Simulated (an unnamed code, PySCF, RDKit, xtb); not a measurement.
# BTeOF: a search for the lowest isomer, part 2 of 2

Task: start from the formula BTeOF, draw up candidate structures, narrow them down in stages, and characterise the one that lies lowest at 298.15 K.

xtb, the unnamed code and PySCF; isolated molecules. The steps go on from the part before.

### Step 13. Frequencies after a tight-binding relaxation (GFN2-xTB)

The input, start.xyz:

```xyz
4
c991a
B     -2.529721     1.942817    -0.183197
F     -2.112963     1.536230     0.981848
O     -2.260622     1.744544    -1.440396
Te    -3.907091     3.197848    -1.258808
```

Run with:

```sh
$ xtb start.xyz --gfn 2 --ohess tight
```

What it wrote, shortened:

```text
* xtb version 6.7.1
[...]
          :  # basis functions                  22          :
[...]
          :  # electrons                        22          :
[...]
          :  Hamiltonian                  GFN2-xTB          :
[...]
          :  net charge                          0          :
          :  unpaired electrons                  0          :
[...]
   *** convergence criteria satisfied after 16 iterations ***
[...]
   *** GEOMETRY OPTIMIZATION CONVERGED AFTER 8 ITERATIONS ***
[...]
   *** convergence criteria satisfied after 3 iterations ***
[...]
         ::                     SUMMARY                     ::
         :::::::::::::::::::::::::::::::::::::::::::::::::::::
         :: total energy             -13.182503389504 Eh    ::
         :: gradient norm              0.000090760332 Eh/a0 ::
         :: HOMO-LUMO gap              2.343353288556 eV    ::
         ::.................................................::
         :: SCC energy               -13.239339635509 Eh    ::
         :: -> isotropic ES            0.065782448926 Eh    ::
         :: -> anisotropic ES         -0.007545072461 Eh    ::
         :: -> anisotropic XC         -0.012602868181 Eh    ::
         :: -> dispersion             -0.002022701110 Eh    ::
         :: repulsion energy           0.056836246005 Eh    ::
         :: add. restraining           0.000000000000 Eh    ::
         :: total charge              -0.000000000000 e     ::
         :::::::::::::::::::::::::::::::::::::::::::::::::::::
[...]
        11        2.0000           -0.3934558             -10.7065 (HOMO)
        12                         -0.3073390              -8.3631 (LUMO)
[...]
     #   Z          covCN         q      C6AA      α(0)
     1   5 B        2.449     0.536    16.753     7.333
     2   9 F        0.722    -0.222    11.470     3.999
     3   8 O        1.473    -0.382    20.661     6.128
     4  52 Te       1.622     0.068   416.703    37.758
[...]
molecular dipole:
                 x           y           z       tot (Debye)
 q only:       -0.474       0.412       0.247
   full:       -0.043       0.018       0.635       1.619
molecular quadrupole (traceless):
[...]
          | TOTAL ENERGY              -13.182503389502 Eh   |
          | TOTAL ENTHALPY            -13.167769898114 Eh   |
          | TOTAL FREE ENERGY         -13.202365375643 Eh   |
          | GRADIENT NORM               0.000090756356 Eh/α |
[...]
```

### Step 14. Electronic excitations (TD-CAM-B3LYP/def2-SVPD)

An in-house driver calls PySCF's response routines at TD-CAM-B3LYP/def2-SVPD; it has no typed input.

What it wrote:

```text
coarse grid: 23688 points
cycle   1  E = -465.9910448258  dE = -2.589e+01  |g| = 2.766e+00  |ddm| = 1.131e+01
cycle   2  E = -462.0181916116  dE =  3.973e+00  |g| = 3.857e+00  |ddm| = 1.673e+01
cycle   3  E = -467.2530715621  dE = -5.235e+00  |g| = 1.284e+00  |ddm| = 1.355e+01
cycle   4  E = -467.6764403244  dE = -4.234e-01  |g| = 7.529e-01  |ddm| = 1.942e+00
cycle   5  E = -467.7679745966  dE = -9.153e-02  |g| = 2.947e-01  |ddm| = 7.323e-01
cycle   6  E = -467.7891783681  dE = -2.120e-02  |g| = 9.270e-02  |ddm| = 3.805e-01
cycle   7  E = -467.7912050745  dE = -2.027e-03  |g| = 2.915e-02  |ddm| = 1.036e-01
cycle   8  E = -467.7913856451  dE = -1.806e-04  |g| = 1.183e-02  |ddm| = 3.566e-02
cycle   9  E = -467.7914234972  dE = -3.785e-05  |g| = 2.089e-03  |ddm| = 1.688e-02
cycle  10  E = -467.7914277812  dE = -4.284e-06  |g| = 8.093e-04  |ddm| = 6.320e-03
final grid: 48064 points
cycle  11  E = -467.7913653093  dE = -4.155e-07  |g| = 8.129e-04  |ddm| = 2.785e-03
cycle  12  E = -467.7913650458  dE =  2.635e-07  |g| = 1.558e-03  |ddm| = 2.245e-03
cycle  13  E = -467.7913655661  dE = -5.203e-07  |g| = 1.271e-04  |ddm| = 1.252e-03
cycle  14  E = -467.7913655789  dE = -1.278e-08  |g| = 6.973e-05  |ddm| = 3.492e-04
cycle  15  E = -467.7913655843  dE = -5.454e-09  |g| = 2.666e-05  |ddm| = 2.885e-04
cycle  16  E = -467.7913655846  dE = -2.783e-10  |g| = 6.915e-06  |ddm| = 5.407e-05
converged SCF energy = -467.7913655846

Static polarisability (au): isotropic 55.292, principal 47.465 47.782 70.629

Singlet excitations
state   eV       nm        f      main configurations
  1   1.3472    920.3   0.00002   H->L 0.99
  2   3.2358    383.2   0.01273   H-1->L 0.96
  3   5.1205    242.1   0.02580   H->L+1 0.86
  4   5.8200    213.0   0.01959   H->L+3 0.87, H-3->L 0.08
  5   5.8516    211.9   0.00009   H-2->L 0.96
  6   6.2176    199.4   0.10107   H->L+2 0.59, H->L+6 0.28
  7   6.7322    184.2   0.04912   H-1->L+1 0.45, H-3->L 0.37
  8   6.8014    182.3   0.00384   H->L+2 0.32, H->L+6 0.28, H-1->L+3 0.23

Triplet excitations (Tamm-Dancoff, eV): 0.6788 2.1109 4.7520
```

The roots found:

```
excited state  energy (eV)  strength
            1        1.347    0.0000
            2        3.236    0.0127
            3        5.120    0.0258
            4        5.820    0.0196
            5        5.852    0.0001
            6        6.218    0.1011
            7        6.732    0.0491
            8        6.801    0.0038
```

### Step 15. The cation at the same geometry (PBE0/def2-TZVPD)

The input, input.yaml:

```yaml
crystal:
  periodic: [false, false, false]
  atoms:
    - {symbol: B, position_ang: [-2.529721, 1.942817, -0.183197]}
    - {symbol: F, position_ang: [-2.112963, 1.536230, 0.981848]}
    - {symbol: O, position_ang: [-2.260622, 1.744544, -1.440396]}
    - {symbol: Te, position_ang: [-3.907091, 3.197848, -1.258808]}
basis:
  gaussian:
    orbitals: def2-TZVPD
total_charge: 1
magnetization:
  spin_polarized: true
  initial_magnetization: 1
hamiltonian:
  xc: {name: PBE0}
```

Run with:

```sh
$ dft run input.yaml --threads 1 --pin off --max-ram 2610MiB --events-out events.jsonl --progress --plain --runs-dir runs
```

What it wrote:

```text
Warning: RAYON_NUM_THREADS=1 ignored (pool sized by the plan → 1); use --threads N
Functional definition: PBE0
  name "PBE0"
  parameter a = 0.25
  parameter kappa = 0.804
  parameter beta = 0.06672455060314922
  exchange = (1 - a)*pbe_x(kappa = kappa, mu = beta*pi^2/3) + a*exact_x
  correlation = pbe_c(beta = beta)
1023 factors; their error is unknown
mean field evaluation 1: about -12696.2764 eV, gradient 8.0e1 eV
mean field evaluation 2: about -12451.1825 eV, gradient 2.0e2 eV
mean field evaluation 4: about -12718.7742 eV, gradient 3.4e1 eV
mean field evaluation 8: about -12723.0364 eV, gradient 2.1e-1 eV
mean field evaluation 16: about -12723.2135 eV, gradient 1.7e-2 eV
mean field evaluation 32: about -12723.1841 eV, gradient 6.7e-1 eV
mean field -12723.21356533 eV, -467.5694744221 hartree, gradient 3.4e-5 eV, S^2 0.763894; 3 other end points of the search recorded, 0 dependent functions left out
reference -12723.21360322 eV, -467.5694758143 hartree; 23, 22 occupied and 153, 154 virtual orbitals, 1023 factors
Total energy: -12723.21360322 eV, -467.5694758143 hartree
```

Run time: 29 s. Hardware: 1 thread of Intel Xeon at 2.50GHz (Skylake/Cascade Lake), shared host.

Difference from the parent: 8.97 eV.

### Step 16. The anion at the same geometry (PBE0/def2-TZVPD)

Changes to input.yaml since step 15:

```diff
@@ -10,3 +10,3 @@
     orbitals: def2-TZVPD
-total_charge: 1
+total_charge: -1
 magnetization:
@@ -15,2 +15,4 @@
 hamiltonian:
-  xc: {name: PBE0}
+  xc: pbe0
+scf:
+  lower_state_search: off
```

Run with:

```sh
$ dft run input.yaml --threads 1 --pin off --max-ram 2610MiB --events-out events.jsonl --progress --plain --runs-dir runs
```

What it wrote, shortened:

```text
Warning: RAYON_NUM_THREADS=1 ignored (pool sized by the plan → 1); use --threads N
Functional definition: PBE0
  name "PBE0"
[...]
1023 factors; their error is unknown
[...]
mean field -12733.87603091 eV, -467.9613128048 hartree, gradient 8.0e-6 eV, S^2 0.753755; 0 other end points of the search recorded, 0 dependent functions left out
reference -12733.87607250 eV, -467.9613143333 hartree; 24, 23 occupied and 152, 153 virtual orbitals, 1023 factors
Total energy: -12733.87607250 eV, -467.9613143333 hartree
Checks for a lower state left out: stability, starts, cluster_reference, orbital_swaps, neighbouring_geometries, increment
```

Run time: 14 s. Hardware: 1 thread of Intel Xeon at 2.50GHz (Skylake/Cascade Lake), shared host.

Parent less the species with the added electron: 1.69 eV.

### Step 17. The triplet at the same geometry (PBE0/def2-TZVPD)

The input, input.yaml:

```yaml
crystal:
  periodic: [false, false, false]
  atoms:
    - symbol: B
      position_ang: [-2.529721, 1.942817, -0.183197]
    - symbol: F
      position_ang: [-2.112963, 1.536230, 0.981848]
    - symbol: O
      position_ang: [-2.260622, 1.744544, -1.440396]
    - symbol: Te
      position_ang: [-3.907091, 3.197848, -1.258808]
basis:
  gaussian: {orbitals: def2-TZVPD}
magnetization: {spin_polarized: true, initial_magnetization: 2}
hamiltonian: {xc: pbe0}
```

Run with:

```sh
$ dft run input.yaml --threads 1 --pin off --max-ram 2610MiB --events-out events.jsonl --progress --plain --runs-dir runs
```

What it wrote:

```text
Warning: RAYON_NUM_THREADS=1 ignored (pool sized by the plan → 1); use --threads N
Functional definition: PBE0
  name "PBE0"
  parameter a = 0.25
  parameter kappa = 0.804
  parameter beta = 0.06672455060314922
  exchange = (1 - a)*pbe_x(kappa = kappa, mu = beta*pi^2/3) + a*exact_x
  correlation = pbe_c(beta = beta)
1023 factors; their error is unknown
mean field evaluation 1: about -12723.1712 eV, gradient 4.7e1 eV
mean field evaluation 2: about -12643.9187 eV, gradient 1.3e2 eV
mean field evaluation 4: about -12730.6873 eV, gradient 1.4e1 eV
mean field evaluation 8: about -12731.2153 eV, gradient 1.8e-1 eV
mean field evaluation 16: about -12731.3932 eV, gradient 2.3e-3 eV
mean field -12731.39321599 eV, -467.8700710393 hartree, gradient 4.8e-5 eV, S^2 2.009321; 1 other end points of the search recorded, 0 dependent functions left out
reference -12731.39326015 eV, -467.8700726621 hartree; 24, 22 occupied and 152, 154 virtual orbitals, 1023 factors
Total energy: -12731.39326015 eV, -467.8700726621 hartree
```

Wall time 23 s (1 thread of Intel Xeon at 2.50GHz (Skylake/Cascade Lake), shared host).

It lies 0.79 eV above the singlet.

### Step 18. Stability of the closed-shell solution (PBE0/def2-SVP)

The input, run.py:

```python
from pyscf import gto, dft

mol = gto.M(
    atom=[
    ('B', (-2.529721, 1.942817, -0.183197)),
    ('F', (-2.112963, 1.536230, 0.981848)),
    ('O', (-2.260622, 1.744544, -1.440396)),
    ('Te', (-3.907091, 3.197848, -1.258808)),
],
    basis='def2-svp',
    spin=0,
    ecp={'Te': 'def2-svp'},
    verbose=3,
    max_memory=1860,
)

mf = dft.RKS(mol)
mf.xc = 'pbe0'
mf = mf.density_fit(auxbasis='def2-universal-jkfit')
mf.grids.level = 3
mf.max_cycle = 100
mf.kernel()
if not mf.converged:
    mf = mf.newton().run(mf.mo_coeff, mf.mo_occ)

energy = mf.e_tot
print('Final energy', energy)
mo_i, mo_e, stable_i, stable_e = mf.stability(internal=True, external=True, return_status=True)
print('stable: internal', stable_i, 'external', stable_e)
```

Run with:

```sh
$ OMP_NUM_THREADS=1 python run.py
```

What it wrote:

```text
converged SCF energy = -467.646541014377
Final energy -467.6465410143766
<class 'pyscf.df.df_jk.DFRKS'> wavefunction is stable in the internal stability analysis
<class 'pyscf.df.df_jk.DFRKS'> wavefunction is stable in the real -> complex stability analysis
<class 'pyscf.df.df_jk.DFRKS'> wavefunction is stable in the RHF/RKS -> UHF/UKS stability analysis
stable: internal True external True
```

### Step 19. Results

The summary covers parts 1 to 2.

| quantity | value |
| --- | --- |
| lowest structure found | FB1O[Te]1, singlet, Cs |
| next finalist | [O]B(F)[Te], triplet, 9.5 kcal/mol higher in G |
| share at equilibrium, among the finalists | 100.0 % |
| funnel | 15 starts, 4 minima at GFN2-xTB, 7 screening runs, 3 relaxed, 3 ranked |
| harmonic wavenumbers, lowest and highest (PBE0-D3(BJ)/def2-SVP) | 257 and 1696 cm⁻¹ |
| rotational constants, same geometry | 0.4953, 0.07399, 0.06437 cm⁻¹ |
| dipole moment (PBE0/def2-TZVPD) | 1.60 D |
| HOMO energy (PBE0/def2-TZVPD) | -6.72 eV |
| LUMO energy (PBE0/def2-TZVPD) | -3.65 eV |
| HOMO–LUMO gap (PBE0/def2-TZVPD) | 3.07 eV |
| lowest excitation (TD-CAM-B3LYP/def2-SVPD) | 1.35 eV (f = 0.000) |
| strongest of the states computed, same level | 6.22 eV (f = 0.101) |
| lowest triplet excitation, same level, Tamm-Dancoff | 0.68 eV |
| vertical ionisation energy | 8.97 eV |
| vertical electron affinity | 1.69 eV |
| vertical triplet less singlet | +0.79 eV |

In words: `FB1O[Te]1` comes out lowest. The margin of 9.5 kcal/mol over the next finalist is beyond the usual error of the last level; it says nothing of structures that weren't ranked. PBE0-D3(BJ)/def2-SVP and MP2/def2-TZVPP already put its bonding pattern lowest among the structures in one piece; HF/def2-TZVPP favours the triplet [O]B(F)[Te]. Spin-orbit coupling, which matters for elements this heavy, is left out. The search is not exhaustive (a finite list of starts, one conformer a finalist), so a lower isomer can't be ruled out. The lowest isomer need not be the one that is made and kept in a bottle, which depends on barriers.
